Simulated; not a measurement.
# BiCl6: a trial structure relaxed, part 2 of 3

The task: take a trial cell of BiCl6 to zero force and stress.

DFT PBE, scalar-relativistic, plane waves, PAW.

**3. Rough relaxation on the coarse mesh**

Input file input.yaml:

```yaml
crystal:
  lattice:
    - [5.79195122, 0.0, 0.0]
    - [0.0, 5.79195122, 0.0]
    - [0.0, 0.0, 5.79195122]
  atoms:
    - { symbol: Bi, position: [0.5, 0.5, 0.5] }
    - { symbol: Cl, position: [0.0, 0.0, 0.2994] }
    - { symbol: Cl, position: [0.0, 0.0, 0.7006] }
    - { symbol: Cl, position: [0.2994, 0.0, 0.0] }
    - { symbol: Cl, position: [0.7006, 0.0, 0.0] }
    - { symbol: Cl, position: [0.0, 0.2994, 0.0] }
    - { symbol: Cl, position: [0.0, 0.7006, 0.0] }
basis:
  ecutwfc: 420
kpoints:
  mp_grid: { grid: [4, 4, 4] }
hamiltonian:
  xc: pbe
scf:
  occupations: { method: gaussian, width: 0.1 }
  lower_state_search: "off"
output:
  forces: true
  stress: true
  eigenvalues: true
relax:
  adjacent_minimum: "off"
  f_tol: 0.04
  max_steps: 70
  cell: { stress_tol: 0.4 }
```

Started as:

```sh
> dft run input.yaml --threads 1 --pin off --max-ram 2560MiB --backend cpu --events-out ev --progress --plain --runs-dir out
```

Standard output:

```text
Warning: RAYON_NUM_THREADS=1 ignored (pool sized by the plan → 1); use --threads N
Engine: dft, x86_64-unknown-linux-gnu
Pseudopotentials: kind: paw
Pseudopotential: Bi, paw, valence charge 15, recommended cutoff 420 eV (normal), Bi.paw
Pseudopotential: Cl, paw, valence charge 7, recommended cutoff 420 eV (normal), Cl.paw
Functional definition: PBE
  parameter kappa = 0.804
  parameter beta = 0.06672455060314922
  exchange = pbe_x(kappa = kappa, mu = beta*pi^2/3)
  correlation = pbe_c(beta = beta)
Crystal: 7 atoms, lattice volume = 194.301 Å³
Basis set: ecut = 420 eV, 3791 PW (Γ), exchange–correlation on 80×80×80 points (8 copies of the dense FFT grid, shifted against one another)
Bands: 36, of which v1, the nominal top of the filled ones, is band 29 counted from 1 (28 counted from 0)
Symmetry: 48 space group operations
Space group: Pm-3m (ITA 221), of the structure as read, at distance tolerance 5.8e-5 Å
k-points: 10 of 64
Non-local potential: Bi, projectors of the file, l = 0: 2, l = 1: 2, l = 2: 2, l = 3: 2
Non-local potential: Cl, projectors of the file, l = 0: 2, l = 1: 2, l = 2: 2
PAW form: soft (Blöchl's): semilocal exchange-correlation on the pseudo side does not see the compensation charge
PAW one-centre angular grid: Bi, 590 points (default); XC on 64 Gauss nodes
PAW one-centre angular grid: Cl, 110 points (default); XC on 64 Gauss nodes
Initial density: superposition of atomic densities (neutral atoms: chi_scale 0, normalization atom), corrected by the library's trained network
Initial wavefunctions: pseudopotential atomic-orbital guess
Functional: x = pbe(κ = 0.804, μ = 0.2195149727645171), c = pbe(β = 0.06672455060314922)
SCF iter   1: F=—  HF=-18863.145761 eV  |F-HF|=—  |Δ(HF+E_count)|=         —  Δρ=1.24e-2  dr2=1.66e0  ethr=1.77e-3  ⟨swp⟩=7.7  Hψ=1688  notcnv=0
preconditioner: auto → LDOS  [metal: Δε(μ)=0.020 eV  Ē_g=9.857 eV  σ=0.100 eV  W_gap=0.11  n_scr=32 (ndim 8)  ℏωp=18.3 eV  f_vac=0.101  D(μ)=13.35/eV (n_scr^D=146)  β→1.0]
SCF iter   2: F=—  HF=-18863.009737 eV  |F-HF|=—  |Δ(HF+E_count)|=   1.36e-1  Δρ=4.22e-3  dr2=1.68e-1  ethr=1.77e-3  ⟨swp⟩=2.0  Hψ=468  notcnv=0  defer=7
SCF iter   3: F=—  HF=-18863.030268 eV  |F-HF|=—  |Δ(HF+E_count)|=   2.05e-2  Δρ=2.94e-3  dr2=3.32e-2  ethr=2.94e-4  ⟨swp⟩=2.2  Hψ=561  notcnv=0  defer=7
SCF iter   4: F=—  HF=-18863.024467 eV  |F-HF|=—  |Δ(HF+E_count)|=   5.80e-3  Δρ=1.11e-3  dr2=5.52e-3  ethr=5.83e-5  ⟨swp⟩=2.0  Hψ=509  notcnv=0  defer=7
SCF iter   5: F=—  HF=-18863.027149 eV  |F-HF|=—  |Δ(HF+E_count)|=   2.68e-3  Δρ=1.86e-4  dr2=9.19e-5  ethr=9.69e-6  ⟨swp⟩=2.0  Hψ=595  notcnv=0  defer=7
SCF iter   6: F=—  HF=-18863.027405 eV  |F-HF|=—  |Δ(HF+E_count)|=   2.56e-4  Δρ=4.52e-5  dr2=5.23e-6  ethr=1.61e-7  ⟨swp⟩=2.0  Hψ=546  notcnv=0  defer=7
SCF iter   7: F=—  HF=-18863.027433 eV  |F-HF|=—  |Δ(HF+E_count)|=   2.77e-5  Δρ=1.27e-5  dr2=5.33e-7  ethr=9.18e-9  ⟨swp⟩=2.0  Hψ=543  notcnv=0  defer=7
SCF iter   8: F=-18863.027435 eV  HF=-18863.027435 eV  |F-HF|=6.20e-8  |Δ(HF+E_count)|=   2.62e-6  Δρ=3.34e-6  dr2=4.58e-8  ethr=1.75e-10  ⟨swp⟩=10.3  Hψ=1830  notcnv=0
SCF 1 converged in 8 iterations: F = -18863.027435 eV  dr2 = 4.58e-8
relax step   1: F+E_penalty+E_count = -18863.02743533 eV  Δ(F+E_penalty+E_count) = +0.000e0 eV  max|allowed force component| = 4.962e0 eV/Å  Δτ_max = 0.0000 Å  P = +15.563 GPa  Ω = 194.301 Å³  (8 SCF iters, dr2 threshold 1.00e-7 eV, accepted)
Crystal: 7 atoms, lattice volume = 224.588 Å³
Basis set: ecut = 420 eV, 4385 PW (Γ), exchange–correlation on 80×80×80 points (8 copies of the dense FFT grid, shifted against one another)
Initial density: handed on by an earlier stage of this run
Initial wavefunctions: those handed on with the density
SCF iter   1: F=—  HF=-18867.409311 eV  |F-HF|=—  |Δ(HF+E_count)|=         —  Δρ=2.55e-2  dr2=8.38e0  ethr=3.10e-3  ⟨swp⟩=7.7  Hψ=1652  notcnv=0
preconditioner: auto → LDOS  [metal: Δε(μ)=0.051 eV  Ē_g=9.519 eV  σ=0.100 eV  W_gap=0.28  n_scr=32 (ndim 8)  ℏωp=17.0 eV  f_vac=0.115  D(μ)=11.02/eV (n_scr^D=92)  β→1.0]
SCF iter   2: F=—  HF=-18866.681179 eV  |F-HF|=—  |Δ(HF+E_count)|=   7.28e-1  Δρ=1.24e-2  dr2=7.70e-1  ethr=3.10e-3  ⟨swp⟩=3.4  Hψ=644  notcnv=0  defer=6
SCF iter   3: F=—  HF=-18866.658049 eV  |F-HF|=—  |Δ(HF+E_count)|=   2.31e-2  Δρ=8.86e-3  dr2=1.04e0  ethr=1.35e-3  ⟨swp⟩=2.1  Hψ=542  notcnv=0  defer=9
SCF iter   4: F=—  HF=-18866.613179 eV  |F-HF|=—  |Δ(HF+E_count)|=   4.49e-2  Δρ=3.46e-3  dr2=5.85e-2  ethr=1.35e-3  ⟨swp⟩=2.0  Hψ=436  notcnv=0  defer=12
SCF iter   5: F=—  HF=-18866.610526 eV  |F-HF|=—  |Δ(HF+E_count)|=   2.65e-3  Δρ=1.76e-3  dr2=3.47e-2  ethr=1.03e-4  ⟨swp⟩=1.0  Hψ=357  notcnv=0  defer=13
SCF iter   6: F=—  HF=-18866.612104 eV  |F-HF|=—  |Δ(HF+E_count)|=   1.58e-3  Δρ=1.09e-3  dr2=1.00e-2  ethr=6.08e-5  ⟨swp⟩=1.0  Hψ=347  notcnv=0  defer=13
SCF iter   7: F=—  HF=-18866.612681 eV  |F-HF|=—  |Δ(HF+E_count)|=   5.77e-4  Δρ=1.10e-3  dr2=1.32e-2  ethr=1.76e-5  ⟨swp⟩=1.0  Hψ=347  notcnv=0  defer=13
SCF iter   8: F=—  HF=-18866.612665 eV  |F-HF|=—  |Δ(HF+E_count)|=   1.63e-5  Δρ=8.01e-4  dr2=7.59e-3  ethr=1.76e-5  ⟨swp⟩=1.0  Hψ=347  notcnv=0  defer=13
SCF iter   9: F=—  HF=-18866.612508 eV  |F-HF|=—  |Δ(HF+E_count)|=   1.57e-4  Δρ=3.75e-4  dr2=1.87e-3  ethr=1.33e-5  ⟨swp⟩=1.0  Hψ=347  notcnv=0  defer=13
SCF iter  10: F=—  HF=-18866.612459 eV  |F-HF|=—  |Δ(HF+E_count)|=   4.87e-5  Δρ=1.39e-4  dr2=2.54e-4  ethr=3.28e-6  ⟨swp⟩=1.0  Hψ=347  notcnv=0  defer=13
SCF iter  11: F=—  HF=-18866.612511 eV  |F-HF|=—  |Δ(HF+E_count)|=   5.17e-5  Δρ=2.50e-5  dr2=7.64e-6  ethr=4.45e-7  ⟨swp⟩=1.0  Hψ=348  notcnv=0  defer=13
SCF iter  12: F=-18866.612510 eV  HF=-18866.612510 eV  |F-HF|=2.37e-7  |Δ(HF+E_count)|=   2.15e-7  Δρ=4.64e-6  dr2=2.65e-7  ethr=1.23e-9  ⟨swp⟩=9.5  Hψ=1450  notcnv=0
SCF 2 converged in 12 iterations: F = -18866.612510 eV  dr2 = 2.65e-7
relax step   2: F+E_penalty+E_count = -18866.61251025 eV  Δ(F+E_penalty+E_count) = -3.585e0 eV  max|allowed force component| = 2.618e0 eV/Å  Δτ_max = 0.0730 Å  P = +6.637 GPa  Ω = 224.588 Å³  energy of the carried Pulay correction = -1.179e-3 eV  (12 SCF iters, dr2 threshold 7.00e-7 eV, accepted)
Crystal: 7 atoms, lattice volume = 255.836 Å³
Basis set: ecut = 420 eV, 4945 PW (Γ), exchange–correlation on 80×80×80 points (8 copies of the dense FFT grid, shifted against one another)
SCF iter   1: F=—  HF=-18868.710903 eV  |F-HF|=—  |Δ(HF+E_count)|=         —  Δρ=1.43e-2  dr2=2.16e0  ethr=3.10e-3  ⟨swp⟩=7.8  Hψ=1670  notcnv=0
preconditioner: auto → LDOS  [metal: Δε(μ)=0.032 eV  Ē_g=9.206 eV  σ=0.100 eV  W_gap=0.17  n_scr=32 (ndim 8)  ℏωp=15.9 eV  f_vac=0.186  D(μ)=21.96/eV (n_scr^D=250)  β→1.0]
SCF iter   2: F=—  HF=-18868.493253 eV  |F-HF|=—  |Δ(HF+E_count)|=   2.18e-1  Δρ=4.13e-3  dr2=1.06e-1  ethr=3.10e-3  ⟨swp⟩=2.0  Hψ=457  notcnv=0  defer=13
SCF iter   3: F=—  HF=-18868.489976 eV  |F-HF|=—  |Δ(HF+E_count)|=   3.28e-3  Δρ=2.76e-3  dr2=8.23e-2  ethr=1.86e-4  ⟨swp⟩=2.0  Hψ=539  notcnv=0  defer=13
SCF iter   4: F=—  HF=-18868.490667 eV  |F-HF|=—  |Δ(HF+E_count)|=   6.91e-4  Δρ=1.43e-3  dr2=7.94e-3  ethr=1.44e-4  ⟨swp⟩=2.0  Hψ=528  notcnv=0  defer=13
SCF iter   5: F=—  HF=-18868.492387 eV  |F-HF|=—  |Δ(HF+E_count)|=   1.72e-3  Δρ=3.70e-4  dr2=6.60e-4  ethr=1.39e-5  ⟨swp⟩=2.0  Hψ=520  notcnv=0  defer=13
SCF iter   6: F=—  HF=-18868.493288 eV  |F-HF|=—  |Δ(HF+E_count)|=   9.01e-4  Δρ=2.04e-4  dr2=3.89e-4  ethr=1.16e-6  ⟨swp⟩=2.0  Hψ=555  notcnv=0  defer=13
SCF iter   7: F=—  HF=-18868.493428 eV  |F-HF|=—  |Δ(HF+E_count)|=   1.39e-4  Δρ=4.31e-5  dr2=9.37e-6  ethr=6.83e-7  ⟨swp⟩=2.1  Hψ=532  notcnv=0  defer=13
SCF iter   8: F=-18868.493443 eV  HF=-18868.493441 eV  |F-HF|=1.56e-6  |Δ(HF+E_count)|=   1.34e-5  Δρ=1.11e-5  dr2=6.76e-7  ethr=1.23e-9  ⟨swp⟩=9.9  Hψ=1778  notcnv=0
SCF 3 converged in 8 iterations: F = -18868.493443 eV  dr2 = 6.76e-7
relax step   3: F+E_penalty+E_count = -18868.49344279 eV  Δ(F+E_penalty+E_count) = -1.881e0 eV  max|allowed force component| = 1.389e0 eV/Å  Δτ_max = 0.0843 Å  P = +2.325 GPa  Ω = 255.836 Å³  energy of the carried Pulay correction = -2.231e-3 eV  (8 SCF iters, dr2 threshold 7.00e-7 eV, accepted)
[... from here on, the SCF cycles and remarks between the steps are left out ...]
relax step   4: F+E_penalty+E_count = -18869.30557950 eV  Δ(F+E_penalty+E_count) = -8.121e-1 eV  max|allowed force component| = 4.217e-1 eV/Å  Δτ_max = 0.0825 Å  P = +1.106 GPa  Ω = 283.936 Å³  energy of the carried Pulay correction = -3.061e-3 eV  (8 SCF iters, dr2 threshold 7.00e-7 eV, accepted)
relax step   5: F+E_penalty+E_count = -18869.44539739 eV  Δ(F+E_penalty+E_count) = -1.398e-1 eV  max|allowed force component| = 3.398e-1 eV/Å  Δτ_max = 0.0488 Å  P = +0.894 GPa  Ω = 304.382 Å³  energy of the carried Pulay correction = -3.609e-3 eV  (9 SCF iters, dr2 threshold 7.00e-7 eV, accepted)
relax step   6: F+E_penalty+E_count = -18869.46757611 eV  Δ(F+E_penalty+E_count) = -2.218e-2 eV  max|allowed force component| = 2.010e-1 eV/Å  Δτ_max = 0.0004 Å  P = -0.526 GPa  Ω = 327.045 Å³  energy of the carried Pulay correction = -4.167e-3 eV  (9 SCF iters, dr2 threshold 7.00e-7 eV, accepted)
relax step   7: F+E_penalty+E_count = -18869.48239583 eV  Δ(F+E_penalty+E_count) = -1.482e-2 eV  max|allowed force component| = 1.402e-2 eV/Å  Δτ_max = 0.0003 Å  P = +0.025 GPa  Ω = 317.958 Å³  energy of the carried Pulay correction = -3.949e-3 eV  (8 SCF iters, dr2 threshold 7.00e-7 eV, accepted)
relax step   8: F+E_penalty+E_count = -18869.61477171 eV  Δ(F+E_penalty+E_count) = -1.324e-1 eV  max|allowed force component| = 2.476e-3 eV/Å  Δτ_max = 0.0000 Å  P = +0.683 GPa  Ω = 317.958 Å³  stress off target by 6.83e-1 GPa  SCF on the basis re-selected at this cell (its energy is not comparable with the rows above)  (8 SCF iters)
relax step   9: F+E_penalty+E_count = -18869.67288477 eV  Δ(F+E_penalty+E_count) = -5.811e-2 eV  max|allowed force component| = 2.226e-2 eV/Å  Δτ_max = 0.0156 Å  P = +0.357 GPa  Ω = 336.105 Å³  energy of the carried Pulay correction = -5.855e-4 eV  (8 SCF iters, dr2 threshold 7.00e-7 eV, accepted)
relax step  10: F+E_penalty+E_count = -18869.71055162 eV  Δ(F+E_penalty+E_count) = -3.767e-2 eV  max|allowed force component| = 8.692e-3 eV/Å  Δτ_max = 0.0237 Å  P = +0.133 GPa  Ω = 362.174 Å³  energy of the carried Pulay correction = -1.947e-3 eV  (10 SCF iters, accepted)
relax step  11: F+E_penalty+E_count = -18869.71676026 eV  Δ(F+E_penalty+E_count) = -6.209e-3 eV  max|allowed force component| = 6.269e-3 eV/Å  Δτ_max = 0.0115 Å  P = +0.043 GPa  Ω = 376.382 Å³  energy of the carried Pulay correction = -2.687e-3 eV  (10 SCF iters, accepted)
Basis set: ecut = 420 eV, 7249 PW (Γ), exchange–correlation on 100×100×100 points (8 copies of the dense FFT grid, shifted against one another)
iter 1 solved again at ethr=3.94e-7 eV; its pass at ethr=3.10e-3 eV (dr2=2.24e-4 eV) is discarded
SCF iter   1: F=—  HF=-18869.698795 eV  |F-HF|=—  |Δ(HF+E_count)|=         —  Δρ=4.02e-4  dr2=1.27e-4  ethr=3.94e-7  ⟨swp⟩=3.3  Hψ=2621  notcnv=0
preconditioner: auto → LDOS  [metal: Δε(μ)=0.013 eV  Ē_g=7.719 eV  σ=0.100 eV  W_gap=0.07  n_scr=56 (ndim 8)  ℏωp=12.3 eV  f_vac=0.334  D(μ)=32.43/eV (n_scr^D=388)  β→1.0]
SCF iter   2: F=—  HF=-18869.719574 eV  |F-HF|=—  |Δ(HF+E_count)|=   2.08e-2  Δρ=1.12e-4  dr2=2.19e-4  ethr=2.23e-7  ⟨swp⟩=3.0  Hψ=746  notcnv=0
SCF iter   3: F=—  HF=-18869.719129 eV  |F-HF|=—  |Δ(HF+E_count)|=   4.46e-4  Δρ=5.47e-5  dr2=2.93e-5  ethr=2.23e-7  ⟨swp⟩=2.1  Hψ=460  notcnv=0
SCF iter   4: F=—  HF=-18869.719534 eV  |F-HF|=—  |Δ(HF+E_count)|=   4.05e-4  Δρ=2.00e-5  dr2=3.60e-6  ethr=5.15e-8  ⟨swp⟩=2.1  Hψ=511  notcnv=0
SCF iter   5: F=—  HF=-18869.719228 eV  |F-HF|=—  |Δ(HF+E_count)|=   3.06e-4  Δρ=1.17e-5  dr2=1.64e-6  ethr=6.31e-9  ⟨swp⟩=2.0  Hψ=548  notcnv=0
SCF iter   6: F=—  HF=-18869.719229 eV  |F-HF|=—  |Δ(HF+E_count)|=   1.89e-6  Δρ=7.11e-6  dr2=6.87e-7  ethr=2.87e-9  ⟨swp⟩=2.9  Hψ=562  notcnv=0
SCF iter   7: F=—  HF=-18869.719229 eV  |F-HF|=—  |Δ(HF+E_count)|=   3.03e-8  Δρ=2.94e-6  dr2=1.09e-7  ethr=1.20e-9  ⟨swp⟩=2.1  Hψ=532  notcnv=0
SCF iter   8: F=—  HF=-18869.719229 eV  |F-HF|=—  |Δ(HF+E_count)|=   5.87e-8  Δρ=1.03e-6  dr2=9.33e-9  ethr=1.91e-10  ⟨swp⟩=2.0  Hψ=663  notcnv=0
SCF iter   9: F=-18869.719230 eV  HF=-18869.719230 eV  |F-HF|=2.18e-10  |Δ(HF+E_count)|=   4.54e-9  Δρ=4.45e-7  dr2=2.34e-9  ethr=7.86e-12  ⟨swp⟩=6.7  Hψ=1411  notcnv=0
SCF 12 converged in 9 iterations: F = -18869.719230 eV  dr2 = 2.34e-9
relax step  12: F+E_penalty+E_count = -18869.71922950 eV  Δ(F+E_penalty+E_count) = -2.469e-3 eV  max|allowed force component| = 6.002e-3 eV/Å  Δτ_max = 0.0000 Å  P = +0.049 GPa  Ω = 376.382 Å³  stress off target by 4.87e-2 GPa  SCF on the basis re-selected at this cell (its energy is not comparable with the rows above)  (9 SCF iters)
basis re-selected at this cell: Δ(F+E_penalty+E_count) = -2.469e-3 eV, ΔP = +0.006 GPa vs the last step (what re-selecting the basis moved, of the pressure what is left beyond the Pulay correction that the steps carried, after the strain that the cell walked since its last selection, with what the two solves' SCF thresholds leave and, on support functions, any second-order correction that the steps lacked; it is no measure of the basis error at this ecutwfc). The dense FFT grid was sized anew with the basis: this SCF ran on 50×50×50 points, the steps before it on 48×48×48, so part of this shift can come from that change (see relax.cell in the input reference). This SCF's stress stands 4.87e-2 GPa from its target on what of the cell is left free (relax.cell.stress_tol is 4.00e-1 GPa) and its largest allowed force component is 6.00e-3 eV/Å (relax.f_tol is 4.00e-2 eV/Å): within both
SCF converged after 9 iterations
Free energy (F): -18869.719230 eV
Harris-Foulkes:  -18869.719230 eV  (|F-HF|=2.18e-10)
Internal energy: -18869.555231 eV  (E = F + TS)
E sigma→0 (E₀):  -18869.637230 eV
Entropy (-TS):   -0.163999 eV (-23.428 meV/atom)
Fermi energy:    -0.387166 eV
--- Per-component energies (eV) ---
  E_band       = -573.590163
  E_kinetic    = 1257.563979
  E_local      = -4585.774709  (includes V_loc(G=0)·N_el)
  E_nonlocal   = 731.346281
  E_hartree    = 1575.468304
  E_xc         = -783.923658
  E_vxc        = -862.259189  (∫ρ·V_xc dr)
  E_paw        = -14616.895714  (= ΣΔE_a)
  E_vpaw       = -265.406007  (= ΣTr[D̂ρ^β])
  E_aug_tail   = 0.000113  (compensation charges beyond the density's cutoff)
  E_ewald      = -2447.339827
  E_smearing   = -0.163999  (= −TS)
  E_closure    = 0.000000  (closes the sum)
  Σ components = -18869.719230   (vs F -18869.719230, Δ=0.00e0)
--- Forces (eV/Å), atoms counted from 1 ---
  atom   1  Bi    -0.00000000    -0.00000000    -0.00000000
  atom   2  Cl    -0.00000000     0.00000000    -0.00600194
  atom   3  Cl     0.00000000    -0.00000000     0.00600194
  atom   4  Cl    -0.00600194     0.00000000    -0.00000000
  atom   5  Cl     0.00600194    -0.00000000     0.00000000
  atom   6  Cl     0.00000000    -0.00600194     0.00000000
  atom   7  Cl    -0.00000000     0.00600194    -0.00000000
  max |Σ_I F_I| component: 8.67e-19 eV/Å
--- Stress (GPa, compression-positive) ---
        0.048659       0.000000      -0.000000
        0.000000       0.048659       0.000000
       -0.000000       0.000000       0.048659
  P = ⅓ Tr σ = 0.0487 GPa (0.487 kbar)
--- Band table (eV; the first three rows and the last of 10) ---
  k-point 0: bands = ["-23.2749", "-23.2749", "-23.2746", "-23.2746", "-23.2746", "-18.1187", "-18.0113", "-18.0113", "-14.3068", "-14.3068", "-14.3068", "-10.5115", "-7.3588", "-6.4214", "-6.4214", "-4.7806", "-4.7806", "-4.7806", "-4.6294", "-4.6294", "-4.6294", "-2.7434", "-2.7434", "-2.7434", "-1.8357", "-1.8357", "-1.8357", "-0.3314", "-0.3314", "-0.3314", "0.4655", "0.4655", "0.4655", "3.2929", "4.8691", "4.8691"]
  k-point 1: bands = ["-23.2749", "-23.2749", "-23.2746", "-23.2746", "-23.2746", "-18.1054", "-18.0249", "-18.0113", "-14.3083", "-14.3068", "-14.3068", "-10.5113", "-7.2517", "-6.5611", "-6.4213", "-4.7680", "-4.7680", "-4.7463", "-4.6614", "-4.6614", "-4.6316", "-2.7430", "-2.6115", "-2.6115", "-1.9731", "-1.9731", "-1.8357", "-0.3945", "-0.3353", "-0.3353", "0.4163", "0.4915", "0.4915", "3.6136", "5.0113", "5.1063"]
  k-point 2: bands = ["-23.2749", "-23.2749", "-23.2746", "-23.2746", "-23.2746", "-18.0843", "-18.0464", "-18.0113", "-14.3098", "-14.3067", "-14.3067", "-10.5112", "-7.0709", "-6.7722", "-6.4213", "-4.7408", "-4.7408", "-4.7142", "-4.7071", "-4.7071", "-4.6337", "-2.7425", "-2.3339", "-2.3339", "-2.2561", "-2.2561", "-1.8356", "-0.4540", "-0.3393", "-0.3393", "0.3695", "0.5166", "0.5166", "4.0944", "4.9372", "5.4905"]
  k-point 9: bands = ["-23.2749", "-23.2749", "-23.2746", "-23.2746", "-23.2746", "-18.0464", "-18.0464", "-18.0464", "-14.5379", "-14.1919", "-14.1919", "-10.5097", "-6.7557", "-6.7557", "-6.7557", "-4.9783", "-4.9783", "-4.9783", "-4.4221", "-4.4221", "-4.4221", "-2.3876", "-2.3876", "-2.3876", "-2.1795", "-2.1795", "-2.1795", "-0.8120", "-0.3777", "-0.3777", "-0.3777", "1.0384", "1.0384", "5.0525", "5.3246", "5.3246"]
--- Relaxed structure (10 steps of the walk, 10 accepted, 2 SCFs on fresh bases) ---
  F+E_penalty+E_count = -18869.71922950 eV   max|allowed force component| = 6.002e-3 eV/Å   (the final SCF, on the basis selected at the relaxed cell)
  cell:  # Å, volume = 376.3822 Å³
    - [7.220096970996349, -2.3111159332646834e-33, 2.3111159332646834e-33]
    - [-2.2469182684517747e-33, 7.220096970996349, 5.135813185032629e-34]
    - [3.0814879110195767e-33, -2.5679065925163148e-34, 7.220096970996349]
  atoms:
    - { symbol: Bi, position: [0.5, 0.5, 0.5] }
    - { symbol: Cl, position: [-1.3691697599636011e-18, -4.2786554998862363e-19, 0.3581100746280533] }
    - { symbol: Cl, position: [-1.3691697599636007e-18, -4.278655499886237e-19, 0.6418899253719468] }
    - { symbol: Cl, position: [0.3581100746280533, -4.278655499886225e-19, 5.990117699840736e-19] }
    - { symbol: Cl, position: [0.6418899253719468, -4.2786554998862267e-19, 5.990117699840734e-19] }
    - { symbol: Cl, position: [-1.3691697599636e-18, 0.3581100746280533, 5.9901176998407435e-19] }
    - { symbol: Cl, position: [-1.3691697599636001e-18, 0.6418899253719468, 5.990117699840734e-19] }
```

Run time: 52 s. Hardware: 1 thread of Intel Xeon Platinum 8488C (Sapphire Rapids), shared host; peak memory 0.61 GiB.

The steps of the relaxation:

| step | E - E(step 1) (eV/cell) | largest force component (eV/Å) | pressure (GPa) | volume (Å³) |
| --- | --- | --- | --- | --- |
| 1 | 0.0000 | 4.9618 | 15.56 | 194.30 |
| 2 | -3.5851 | 2.6178 | 6.64 | 224.59 |
| 3 | -5.4660 | 1.3892 | 2.32 | 255.84 |
| 4 | -6.2781 | 0.4217 | 1.11 | 283.94 |
| 5 | -6.4180 | 0.3398 | 0.89 | 304.38 |
| 6 | -6.4401 | 0.2010 | -0.53 | 327.05 |
| 7 | -6.4550 | 0.0140 | 0.03 | 317.96 |
| 8 | -6.5873 | 0.0025 | 0.68 | 317.96 |
| 9 | -6.6454 | 0.0223 | 0.36 | 336.10 |
| 10 | -6.6831 | 0.0087 | 0.13 | 362.17 |
| 11 | -6.6893 | 0.0063 | 0.04 | 376.38 |
| 12 | -6.6918 | 0.0060 | 0.05 | 376.38 |

Step 1 is the start. Steps 8, 12 each repeat the geometry before them on a plane-wave basis chosen anew, so the energy can jump there without any move.

|  | before | after | change |
| --- | --- | --- | --- |
| a (Å) | 5.792 | 7.220 | +24.7 % |
| b (Å) | 5.792 | 7.220 | +24.7 % |
| c (Å) | 5.792 | 7.220 | +24.7 % |
| volume (Å³/atom) | 27.76 | 53.77 | +93.7 % |
| shortest distance (Å) | 2.324 | 2.049 | -11.8 % |
| space group (0.01 Å) | Pm-3m | Pm-3m | same |

The end holds layers, chains or molecules that no bond joins, and this functional has no dispersion term, so the space between them comes out too large.

The run keeps the 48 symmetry operations of the start, so it could not have lowered the symmetry.

[end of part 2 of 3]
